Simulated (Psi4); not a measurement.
# GaH2F (SMILES [H][Ga]([H])[F]): PBE/def2-QZVPP (density fitting, sweep point 12)

Aim: the vertical electron affinity of GaH2F at PBE/def2-QZVPP (density fitting, sweep point 12), from 2 runs. 

The calculation is run with Psi4 1.11.

3 further runs of the same task are left out: 2 that didn't finish, 1 set aside as unsound or not needed.

## 1. The molecule

GaH2F: 4 atoms, total charge 0, spin state singlet. As SMILES, `[H][Ga]([H])[F]`. Geometry: a GFN2-xTB relaxation, a rough one for these elements and not checked as a minimum.

Bond lengths: Ga1–F4 1.732 Å, Ga1–H2 1.543 Å, Ga1–H3 1.543 Å. Angles: H2–Ga1–F4 115.6°, H3–Ga1–F4 115.6°, H2–Ga1–H3 128.8°.

## 2. The energy at PBE/def2-QZVPP (density fitting, sweep point 12)

fgah2.in reads:

```
memory 1600 mb

molecule mol {
  Ga     0.09681067     0.16111805     0.00149288
  H      2.99880639    -0.11330798     0.02621050
  H     -1.50699989     2.59569001    -0.03586700
  F     -1.58863606    -2.64350008     0.00814472
  units au
  symmetry c1
}

set {
  basis                def2-QZVPP
  reference            rks
  puream               true
  scf_type             df
  dft_radial_points    99
  dft_spherical_points 590
}

result, w = energy("pbe", return_wfn=True)
print_variables()
```

Started as:

```
$ psi4 -i fgah2.in -o fgah2.out -n 1
```

fgah2.out, cut to the lines that bear on the results:

```text
[...]
  Running in c1 symmetry.
[...]
  Nuclear repulsion =  110.158828920347531
[...]
  Multiplicity = 1
[...]
  Nalpha       = 21
  Nbeta        = 21
[...]
    Number of basis functions: 206
[...]
   @DF-RKS iter   1: -2023.14839198568438   -6.72065e-01   1.96688e-02 DIIS/ADIIS
[...]
   @DF-RKS iter   9: -2025.62883150438938   -4.21288e-07   6.55413e-07 DIIS
[...]
    Orbital Energies [Eh]
    ---------------------
    Doubly Occupied:
       1A   -370.944855     2A    -45.338296     3A    -40.183944
       4A    -40.178641     5A    -40.178617     6A    -24.213166
       7A     -5.281722     8A     -3.615536     9A     -3.603501
      10A     -3.601895    11A     -1.035130    12A     -0.750133
      13A     -0.746651    14A     -0.744483    15A     -0.740835
      16A     -0.736223    17A     -0.433951    18A     -0.340394
      19A     -0.338272    20A     -0.334195    21A     -0.276767
[...]
  @DF-RKS Final Energy: -2025.62883150438938
   => Energetics <=
    Nuclear Repulsion Energy =            110.1588289203475313
    One-Electron Energy =               -3044.1406290928207454
    Two-Electron Energy =                 994.2120280958815783
    DFT Exchange-Correlation Energy =     -85.8590594277974617
    Empirical Dispersion Energy =           0.0000000000000000
    VV10 Nonlocal Energy =                  0.0000000000000000
    Total Energy =                      -2025.6288315043893817
[...]
 Multipole Moments:
 ------------------------------------------------------------------------------------
     Multipole            Electronic (a.u.)      Nuclear  (a.u.)        Total (a.u.)
 ------------------------------------------------------------------------------------
 L = 1.  Multiply by 2.5417464519 to convert [e a0] to [Debye]
 Dipole X            :         -0.0826342            0.4712635            0.3886294
 Dipole Y            :         -0.1374652            0.7841600            0.6466947
 Dipole Z            :          0.0058971           -0.0058401            0.0000570
 Magnitude           :                                                    0.7544845
[...]
```

Run time: 17 s. Hardware: 1 thread of Intel Xeon Platinum 8375C at 2.90GHz (Ice Lake), shared host; peak memory 1.3 GiB.

## 3. The doublet anion at the same level

input.inp reads:

```
memory 1.6 GB

molecule {
  -1 2
  Ga     0.09681067     0.16111805     0.00149288
  H      2.99880639    -0.11330798     0.02621050
  H     -1.50699989     2.59569001    -0.03586700
  F     -1.58863606    -2.64350008     0.00814472
  units au
  symmetry c1
}

set globals {
  basis                def2-QZVPP
  reference            uks
  puream               true
  scf_type             df
  dft_radial_points    99
  dft_spherical_points 590
  maxiter              150
}

E, wfn = energy("pbe", return_wfn=True)
```

Started as:

```
$ psi4 input.inp input.out -n 1
```

input.out, cut to the lines that bear on the results:

```text
[...]
  Running in c1 symmetry.
[...]
  Nuclear repulsion =  110.158828920347531
[...]
  Multiplicity = 2
[...]
  Nalpha       = 22
  Nbeta        = 21
[...]
    Number of basis functions: 206
[...]
   @DF-UKS iter   1: -2022.69790173805609   -2.21575e-01   2.03912e-02 DIIS/ADIIS
[...]
   @DF-UKS iter  10: -2025.62823797171245   -7.06216e-08   5.14464e-07 DIIS
[...]
   @S^2 Observed:                7.522448184E-01
[...]
    Orbital Energies [Eh]
    ---------------------
    Alpha Occupied:
       1A   -370.704685     2A    -45.098568     3A    -39.942920
       4A    -39.939684     5A    -39.939472     6A    -24.003459
       7A     -5.042411     8A     -3.371806     9A     -3.366250
      10A     -3.365040    11A     -0.829114    12A     -0.509162
      13A     -0.506349    14A     -0.505842    15A     -0.504316
      16A     -0.501784    17A     -0.221497    18A     -0.136879
      19A     -0.130762    20A     -0.130242    21A     -0.068728
      22A      0.087835
    Alpha Virtual:
      23A      0.142429    24A      0.172797    25A      0.180362
[...]
  @DF-UKS Final Energy: -2025.62823797171245
   => Energetics <=
    Nuclear Repulsion Energy =            110.1588289203475313
    One-Electron Energy =               -3053.7404766993072371
    Two-Electron Energy =                1003.9877403604782558
    DFT Exchange-Correlation Energy =     -86.0343305532307738
    Empirical Dispersion Energy =           0.0000000000000000
    VV10 Nonlocal Energy =                  0.0000000000000000
    Total Energy =                      -2025.6282379717124513
[...]
 Multipole Moments:
 ------------------------------------------------------------------------------------
     Multipole            Electronic (a.u.)      Nuclear  (a.u.)        Total (a.u.)
 ------------------------------------------------------------------------------------
 L = 1.  Multiply by 2.5417464519 to convert [e a0] to [Debye]
 Dipole X            :         -0.5458093            0.4712635           -0.0745458
 Dipole Y            :         -0.9084345            0.7841600           -0.1242746
 Dipole Z            :          0.0034016           -0.0058401           -0.0024385
 Magnitude           :                                                    0.1449386
[...]
```

Run time: 28 s. Hardware: 1 thread of Intel Xeon Platinum 8375C at 2.90GHz (Ice Lake), shared host; peak memory 1.3 GiB.

## 4. Summary of results

At PBE/def2-QZVPP (density fitting, sweep point 12):

| quantity | value |
| --- | --- |
| singlet GaH2F: total energy | -2025.62883 Eh |
| singlet GaH2F: dipole moment | 1.92 D |
| singlet GaH2F: HOMO energy | -7.53 eV |
| singlet GaH2F: LUMO energy | -2.42 eV |
| singlet GaH2F: HOMO–LUMO gap | 5.11 eV |
| doublet anion: total energy | -2025.62824 Eh |
| doublet anion: HOMO energy (highest over α and β) | 2.39 eV |
| doublet anion: LUMO energy (lowest over α and β) | 3.40 eV |
| doublet anion: ⟨S²⟩ | 0.752 |
| vertical electron affinity (to the doublet anion) | -0.016 eV |

In words: The anion lies 0.02 eV (1.6 kJ/mol) above the neutral: the electron isn't bound at this level, and such a value depends on the basis. Without diffuse functions anions come out too high. The HOMO (doublet anion) lies at positive energy, 2.39 eV, as semi-local functionals often give for anions; only total energies tell whether the electron is bound.
